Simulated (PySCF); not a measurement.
# C5H5FO2: a tour of settings

Aim: see how C5H5FO2 (`COC1=C[C@H](F)C1=O`) answers to the choice of functional, basis, grid and SCF options.

Computed with PySCF 2.14.0, with density-fitted response routines of our own, on a single molecule, in the gas phase or a continuum. Atoms count from 0, in the outputs and in this text.

1 further run of the same task is left out (it didn't finish).

**1. Starting geometry**

13 atoms, charge 0, multiplicity 1; geometry from: GFN2-xTB.

Bonds of the start (Å): C0–O1 1.42, O1–C2 1.33, C2–C3 1.35, C3–C4 1.51, C4–F5 1.38, C4–C6 1.55, C6–O7 1.20, C6–C2 1.48, C0–H8 1.09, C0–H9 1.09, C0–H10 1.09, C3–H11 1.07, C4–H12 1.09.

**2. Ultraviolet spectrum: wB97X-D/def2-SVPD**

The job: settings as JSON, then the geometry in Å.

```
{"job": {"kind": "uv", "xc": "wB97X-D", "basis": "def2-SVPD", "nstates": 12, "ntriplets": 0, "tda": false}, "charge": 0, "multiplicity": 1}
C      2.249625    -0.087172    -0.424073
O      1.288090     0.623394     0.344908
C      0.016369     0.340081     0.093315
C     -1.151148     0.796715     0.605865
C     -2.020770    -0.011820    -0.322435
F     -2.800313    -0.967018     0.290043
C     -0.670996    -0.547112    -0.877292
O     -0.357267    -1.354089    -1.701359
H      3.221213     0.258905    -0.078284
H      2.160764    -1.163926    -0.265194
H      2.136376     0.127851    -1.488899
H     -1.403412     1.463747     1.405183
H     -2.672919     0.520928    -1.020478
```

With the program's defaults for keys left out, this is: TDDFT wB97X-D/def2-SVPD, vertical, gas phase, core orbitals frozen in the response.

Launch:

```console
OMP_NUM_THREADS=1 python probes_run.py task.json out
```

This one command runs all jobs of the session in turn.

Standard output:

```text
coarse grid: 11792 points
cycle   1  E = -443.0210667156  dE =  1.672e+00  |g| = 1.022e+00  |ddm| = 5.731e+00
cycle   2  E = -442.7333769803  dE =  2.877e-01  |g| = 1.660e+00  |ddm| = 3.126e+00
cycle   3  E = -443.2305715603  dE = -4.972e-01  |g| = 1.140e-01  |ddm| = 2.084e+00
cycle   4  E = -443.2324683431  dE = -1.897e-03  |g| = 7.489e-02  |ddm| = 2.725e-01
cycle   5  E = -443.2335172581  dE = -1.049e-03  |g| = 1.204e-02  |ddm| = 1.285e-01
cycle   6  E = -443.2335608959  dE = -4.364e-05  |g| = 4.769e-03  |ddm| = 4.483e-02
cycle   7  E = -443.2335681798  dE = -7.284e-06  |g| = 1.970e-03  |ddm| = 1.414e-02
final grid: 116920 points
cycle   8  E = -443.3094880621  dE = -1.306e-04  |g| = 7.854e-03  |ddm| = 2.375e-01
cycle   9  E = -443.3094884296  dE = -3.675e-07  |g| = 8.905e-03  |ddm| = 3.126e-02
cycle  10  E = -443.3095024477  dE = -1.402e-05  |g| = 6.808e-04  |ddm| = 1.047e-02
cycle  11  E = -443.3095026088  dE = -1.611e-07  |g| = 5.653e-04  |ddm| = 3.023e-03
cycle  12  E = -443.3095026834  dE = -7.460e-08  |g| = 1.599e-04  |ddm| = 1.236e-03
cycle  13  E = -443.3095026914  dE = -8.000e-09  |g| = 8.078e-05  |ddm| = 4.410e-04
cycle  14  E = -443.3095026937  dE = -2.320e-09  |g| = 2.499e-05  |ddm| = 2.698e-04
cycle  15  E = -443.3095026940  dE = -2.948e-10  |g| = 1.293e-05  |ddm| = 9.642e-05
converged SCF energy = -443.3095026940

Static polarisability (au): isotropic 65.441, principal 46.761 67.002 82.560

Singlet excitations
state   eV       nm        f      main configurations
  1   4.0285    307.8   0.00035   H-1->L 0.50, H->L 0.46
  2   5.5272    224.3   0.16362   H->L 0.51, H-1->L 0.45
  3   6.8298    181.5   0.00616   H->L+2 0.35, H-1->L+2 0.34
  4   7.0561    175.7   0.00458   H-2->L 0.85
  5   7.4936    165.5   0.02164   H->L+1 0.60, H-1->L+1 0.09, H->L+5 0.09
  6   7.5727    163.7   0.24458   H->L+2 0.36, H-1->L+2 0.32
  7   7.6620    161.8   0.01179   H-4->L 0.56, H-3->L 0.14, H-5->L 0.12
  8   7.7344    160.3   0.02717   H-1->L+1 0.55, H->L+1 0.12, H-1->L+5 0.09
  9   8.1266    152.6   0.04131   H-3->L 0.40, H-4->L 0.20, H-5->L 0.16
 10   8.2501    150.3   0.05149   H-5->L 0.49, H-3->L 0.34
 11   8.4262    147.1   0.00185   H->L+3 0.53, H-1->L+3 0.16, H->L+5 0.12
 12   8.5921    144.3   0.00341   H->L+4 0.66
```

It took 40 s on 1 thread of Intel Xeon 6975P-C, shared host; peak memory 0.85 GiB.

Frontier orbitals and where they lie:

```csv
orbital,eV,atoms
HOMO−3,-12.55,"O1 25 %, C0 17 %, O7 12 %"
HOMO−2,-12.12,"F5 40 %, C4 18 %, C3 16 %"
HOMO−1,-9.68,"O7 32 %, O1 15 %, C3 14 %"
HOMO,-9.51,"O7 23 %, O1 17 %, C3 17 %"
LUMO,-0.01,"C3 29 %, C6 22 %, O7 22 %"
LUMO+1,2.21,"C0 26 %, C2 12 %, O1 11 %"
LUMO+2,2.35,"C2 19 %, C4 16 %, C6 12 %"
```

With each of the 12 states as a Gaussian band of 0.4 eV half-width at 1/e, the curve within the window shown has maxima at 224 nm (ε 6,600), 163 nm (ε 13,000) L/(mol cm). Beyond the last state computed it falls off for lack of states. The curve at chosen wavelengths:

```json
{"nm": "139", "ε (L/mol/cm)": "300"}
{"nm": "148", "ε (L/mol/cm)": "3689"}
{"nm": "157", "ε (L/mol/cm)": "9282"}
{"nm": "166", "ε (L/mol/cm)": "11122"}
{"nm": "175", "ε (L/mol/cm)": "2772"}
{"nm": "183", "ε (L/mol/cm)": "543"}
{"nm": "192", "ε (L/mol/cm)": "155"}
{"nm": "201", "ε (L/mol/cm)": "579"}
{"nm": "210", "ε (L/mol/cm)": "2886"}
{"nm": "219", "ε (L/mol/cm)": "6027"}
{"nm": "228", "ε (L/mol/cm)": "6227"}
{"nm": "237", "ε (L/mol/cm)": "3700"}
{"nm": "246", "ε (L/mol/cm)": "1423"}
{"nm": "254", "ε (L/mol/cm)": "457"}
{"nm": "263", "ε (L/mol/cm)": "99"}
{"nm": "272", "ε (L/mol/cm)": "20"}
{"nm": "281", "ε (L/mol/cm)": "8"}
{"nm": "290", "ε (L/mol/cm)": "10"}
{"nm": "299", "ε (L/mol/cm)": "13"}
{"nm": "308", "ε (L/mol/cm)": "14"}
{"nm": "317", "ε (L/mol/cm)": "13"}
{"nm": "325", "ε (L/mol/cm)": "11"}
{"nm": "334", "ε (L/mol/cm)": "7"}
{"nm": "343", "ε (L/mol/cm)": "5"}
{"nm": "352", "ε (L/mol/cm)": "3"}
{"nm": "361", "ε (L/mol/cm)": "2"}
```

Leading natural transition orbitals of singlet state 6: the hole lies on C3 31 %; O1 26 %; C2 14 %; the particle on C2 28 %; C6 14 %; F5 12 %.

Leading natural transition orbitals of singlet state 1: the hole lies on O7 55 %; C4 13 %; C2, C6 about 9 % each; the particle on C6 36 %; O7 25 %; C3 22 %.

Ground-state properties from the same run:

```csv
property,computed
dipole moment (D),3.16
polarisability (Å³),9.70
HOMO–LUMO gap (eV),9.50
−ε(HOMO) (eV),9.51
```

The fields below are evaluated on a grid from the run's orbitals.

Frontier orbitals at wB97X-D/def2-SVPD, with the share of their density that lies nearest to each atom:

```csv
orbital,energy (eV),lies on
HOMO,-9.51,O7 24 %; C3 19 %; O1 17 %
LUMO,-0.01,"C3, C6 about 27 % each; O7 20 %; C2 11 %"
```

ELF in a plane through or near 9 of the atoms.

Ten even steps from '0' (0.00) to '9' (1.00):
```
0000000000000000000000000000
0000000000000000000000000000
0000000000000000000000000000
0000000000000000576200000000
0000000000110003999810000000
0000000003663004999930000000
0000274004885014899710000000
0003999824627478716300000000
0005999966738228248510000000
0004999921756214387520000000
0000244313402896659231000000
0000001366300534893421000000
0000000123001441674210000000
0000000000038827400000000000
0000000000058838610000000000
0000000000036888730000000000
0000000000013455410000000000
0000000000000111000000000000
0000000000000000000000000000
0000000000000000000000000000
```
The map spans 11.6 Å across and 9.3 Å up, centred on the molecule. Atoms in the plane (x, y in Å): C0 (-2.3, 0.0), O1 (-1.2, 1.0), C2 (0.0, 0.5), C3 (1.3, 1.1), C4 (2.0, -0.2), C6 (0.6, -0.9), O7 (0.2, -2.0), H8 (-3.2, 0.6), H11 (1.6, 2.1).

log10 of the density (e/Å³) in the same plane.

Ten even steps from ' ' (-4.0) to '@' (1.8):
```
                                                        
                                                        
                            ....::::::..                
                  ..........::::------::....            
              ....::----::::----==++====::..            
        ..::::::--==++++======++**##**++--::..          
      ..::----====++******++++****##**++----..          
    ..::==++++++++**##%%##****##%%##**++==--::..        
    ..--==**####**####%%############**++====--::..      
    ..--==**####%%######**##%%##**####**++++==--..      
    ..::--++****####**++++**####**##@@##**++==--::..    
      ..::--++++****++==++**##%%######****++==--::..    
      ..::--====++++====++**####******++++++==--..      
        ..::::--------++**##%%##**++====------::..      
          ....::::::--++**##@@##**==--::::::....        
                ....::==++******++==::....              
                    ::--====++====--::..                
                      ..::------::::..                  
                          ........                      
                                                        
```
The map spans 11.6 Å across and 9.3 Å up, centred on the molecule. Atoms in the plane (x, y in Å): C0 (-2.3, 0.0), O1 (-1.2, 1.0), C2 (0.0, 0.5), C3 (1.3, 1.1), C4 (2.0, -0.2), C6 (0.6, -0.9), O7 (0.2, -2.0), H8 (-3.2, 0.6), H11 (1.6, 2.1).

On the surface of density 0.002 e/bohr³ the electrostatic potential runs from -1.50 V near O7 to 1.35 V near H11.

**3. Spin-spin couplings: BP86/aug-pcSseg-1**

The job, as its differences from that of step 2:

```diff
@@ -1,2 +1,2 @@
-{"job": {"kind": "uv", "xc": "wB97X-D", "basis": "def2-SVPD", "nstates": 12, "ntriplets": 0, "tda": false}, "charge": 0, "multiplicity": 1}
+{"job": {"kind": "j", "xc": "BP86", "basis": "aug-pcSseg-1"}, "charge": 0, "multiplicity": 1}
 C      2.249625    -0.087172    -0.424073
```

Level: BP86/aug-pcSseg-1 indirect spin-spin coupling, non-relativistic, gas phase.

Standard output:

```text
coarse grid: 11792 points
cycle   1  E = -443.4516078124  dE =  1.301e+00  |g| = 1.032e+00  |ddm| = 6.024e+00
cycle   2  E = -442.0659099221  dE =  1.386e+00  |g| = 2.796e+00  |ddm| = 6.177e+00
cycle   3  E = -443.5805496634  dE = -1.515e+00  |g| = 4.876e-01  |ddm| = 5.740e+00
cycle   4  E = -443.6268252056  dE = -4.628e-02  |g| = 2.564e-01  |ddm| = 1.317e+00
cycle   5  E = -443.6409101969  dE = -1.408e-02  |g| = 9.976e-02  |ddm| = 5.815e-01
cycle   6  E = -443.6433014873  dE = -2.391e-03  |g| = 3.348e-02  |ddm| = 2.453e-01
cycle   7  E = -443.6435213086  dE = -2.198e-04  |g| = 1.329e-02  |ddm| = 6.651e-02
cycle   8  E = -443.6435558609  dE = -3.455e-05  |g| = 2.373e-03  |ddm| = 2.199e-02
cycle   9  E = -443.6435575135  dE = -1.653e-06  |g| = 1.230e-03  |ddm| = 5.353e-03
final grid: 116920 points
cycle  10  E = -443.7497514668  dE = -4.824e-05  |g| = 1.357e-02  |ddm| = 2.417e-01
cycle  11  E = -443.7494629976  dE =  2.885e-04  |g| = 3.979e-02  |ddm| = 6.873e-02
cycle  12  E = -443.7497791944  dE = -3.162e-04  |g| = 5.254e-03  |ddm| = 5.942e-02
cycle  13  E = -443.7497858767  dE = -6.682e-06  |g| = 8.777e-04  |ddm| = 8.216e-03
cycle  14  E = -443.7497859636  dE = -8.694e-08  |g| = 4.101e-04  |ddm| = 1.977e-03
cycle  15  E = -443.7497860253  dE = -6.173e-08  |g| = 6.772e-05  |ddm| = 8.900e-04
cycle  16  E = -443.7497860262  dE = -8.814e-10  |g| = 4.370e-05  |ddm| = 2.245e-04
cycle  17  E = -443.7497860266  dE = -3.819e-10  |g| = 1.238e-05  |ddm| = 7.791e-05
converged SCF energy = -443.7497860266

Indirect spin-spin couplings (Hz)
  i      j    bonds     total        FC       PSO       DSO        SD
  0 C    1 O    1     13.832    15.766    -1.816    -0.118         -
  0 C    2 C    2     -1.128    -0.852    -0.261    -0.014         -
  0 C    3 C    3      3.199     3.260     0.036    -0.096         -
  0 C    4 C    4     -0.220    -0.201     0.037    -0.057         -
  0 C    5 F    5     -0.757    -0.620     0.145    -0.204    -0.078
  0 C    6 C    3      2.738     2.792    -0.093     0.038         -
  0 C    7 O    4     -0.376    -0.374     0.010    -0.012         -
  0 C    8 H    1    143.574   142.596     0.247     0.730         -
  0 C    9 H    1    149.328   148.356     0.172     0.800         -
  0 C   10 H    1    149.082   148.098     0.183     0.800         -
  0 C   12 H    5     -0.188    -0.150     0.224    -0.262         -
  1 O    2 C    1     21.976    15.710     6.429    -0.163         -
  1 O    3 C    2     -7.509    -9.505     1.975     0.022         -
  1 O    4 C    3     -4.168    -4.275     0.068     0.040         -
  1 O    5 F    4     -2.493    -4.448     1.470     0.143     0.342
  1 O    6 C    2      2.092     1.392     0.696     0.003         -
  1 O    8 H    2    -10.566    -9.868    -0.750     0.052         -
  1 O    9 H    2     -1.222    -0.742    -0.595     0.115         -
  1 O   10 H    2     -1.239    -0.752    -0.602     0.115         -
  1 O   11 H    3      1.660     1.279     0.307     0.074         -
  1 O   12 H    4     -2.210    -2.303    -0.093     0.186         -
  2 C    3 C    1    105.724   112.339    -6.922     0.307         -
  2 C    4 C    2     29.119    29.334    -0.324     0.109         -
  2 C    5 F    3     21.357    15.947     4.779    -0.157     0.789
  2 C    6 C    1     60.002    61.940    -2.332     0.393         -
  2 C    7 O    2     -0.148    -0.812     0.638     0.026         -
  2 C    8 H    3      7.164     7.285     0.424    -0.545         -
  2 C    9 H    3      0.710     0.840    -0.217     0.087         -
  2 C   10 H    3      0.839     0.968    -0.202     0.073         -
  2 C   11 H    2     -0.373     0.526    -0.514    -0.385         -
  2 C   12 H    3      8.223     8.506    -0.011    -0.272         -
  3 C    4 C    1     68.768    70.115    -1.637     0.290         -
  3 C    5 F    2     21.710    18.661     1.183    -0.024     1.890
  3 C    6 C    2     -1.115    -0.608    -0.609     0.102         -
  3 C    7 O    3     -2.211    -3.971     1.691     0.069         -
  3 C    8 H    4      0.574     0.628     0.309    -0.363         -
  3 C    9 H    4      0.308     0.350     0.235    -0.277         -
  3 C   10 H    4      0.367     0.407     0.241    -0.280         -
  3 C   11 H    1    174.788   174.182    -0.309     0.915         -
  3 C   12 H    2     -1.222    -1.013    -0.060    -0.149         -
  4 C    5 F    1   -253.950  -287.966    16.199     0.905    16.912
  4 C    6 C    1     56.132    56.229    -0.456     0.359         -
  4 C    7 O    2     -2.190    -2.021    -0.195     0.026         -
  4 C    8 H    5      0.206     0.253     0.253    -0.300         -
  4 C    9 H    5     -0.158    -0.125     0.130    -0.163         -
  4 C   11 H    2      1.273     1.505     0.037    -0.270         -
  4 C   12 H    1    176.401   175.619    -0.488     1.270         -
  5 F    6 C    2     14.316    15.372    -2.451     0.133     1.262
  5 F    7 O    3      4.145     0.777     2.017     0.091     1.260
  5 F    9 H    6      1.794     1.962     0.364    -0.401    -0.131
  5 F   10 H    6      1.588     1.885     0.555    -0.824    -0.028
  5 F   11 H    3     -0.783    -2.087     1.700    -0.794     0.399
  5 F   12 H    2     61.455    58.549     6.982    -0.925    -3.151
  6 C    7 O    1     17.484     0.388    17.197    -0.101         -
  6 C    8 H    4     -0.233    -0.137     0.202    -0.299         -
  6 C    9 H    4     -0.189    -0.078    -0.337     0.225         -
  6 C   10 H    4     -0.173    -0.069    -0.341     0.237         -
  6 C   11 H    3     12.679    13.194    -0.046    -0.469         -
  6 C   12 H    2     -2.172    -2.254     0.023     0.058         -
  7 O    8 H    5     -0.400    -0.455    -0.097     0.151         -
  7 O    9 H    5     -0.207    -0.301     0.227    -0.133         -
  7 O   10 H    5     -0.214    -0.300     0.216    -0.130         -
  7 O   12 H    3      0.137     0.127    -0.130     0.140         -
  8 H    9 H    2    -11.127   -10.877     2.326    -2.575         -
  8 H   10 H    2    -11.089   -10.840     2.326    -2.575         -
  8 H   12 H    6     -0.167    -0.017     0.993    -1.143         -
  9 H   10 H    2    -10.159    -9.975     2.074    -2.257         -
  9 H   11 H    5     -0.406    -0.239     1.050    -1.216         -
 10 H   11 H    5     -0.438    -0.267     1.090    -1.261         -
 10 H   12 H    6      0.198     0.277     0.456    -0.534         -
 11 H   12 H    3      0.647     0.828     1.067    -1.248         -
```

Run time: 42 s. Hardware: 1 thread of Intel Xeon 6975P-C, shared host; peak memory 0.84 GiB.

The basis is not made for couplings: without tight functions at the nuclei these values are rough.

A choice of the couplings up to four bonds, sorted by the number of bonds, with means over like pairs; isotopes 13C, 19F, 1H, 17O:

```csv
pair,bonds,J (Hz),Fermi contact (Hz),dihedral (°)
C4–F5,1,-253.9,-288.0,–
C4–H12,1,176.4,175.6,–
C3–H11,1,174.8,174.2,–
C0–H8,1,147.3,146.3,–
C2–C3,1,105.7,112.3,–
C3–C4,1,68.8,70.1,–
C2–C6,1,60.0,61.9,–
C4–C6,1,56.1,56.2,–
O1–C2,1,22.0,15.7,–
F5–H12,2,61.5,58.5,–
C2–C4,2,29.1,29.3,–
C3–F5,2,21.7,18.7,–
F5–C6,2,14.3,15.4,–
H8–H9,2,-10.8,-10.6,–
O1–C3,2,-7.5,-9.5,–
O1–H8,2,-4.3,-3.8,–
C4–O7,2,-2.2,-2.0,–
C6–H12,2,-2.2,-2.3,–
C2–F5,3,21.4,15.9,–
C6–H11,3,12.7,13.2,–
C2–H12,3,8.2,8.5,–
O1–C4,3,-4.2,-4.3,–
F5–O7,3,4.1,0.8,62
C0–C3,3,3.2,3.3,180
C2–H8,3,2.9,3.0,–
C0–C6,3,2.7,2.8,-3
C3–O7,3,-2.2,-4.0,–
O1–F5,4,-2.5,-4.4,–
O1–H12,4,-2.2,-2.3,–
```

The spin-dipole term was solved for some atoms only; pairs without it lack that part.

The response was solved for the nuclei of C, F, H alone, so couplings that need other nuclei can be missing.

Quadrupole couplings from the field gradients of the same density:

```csv
atom,isotope,eQq/h (MHz),η
O1,17O,-10.5,0.60
O7,17O,10.2,0.43
```

(Part 1 of 2 ends here.)
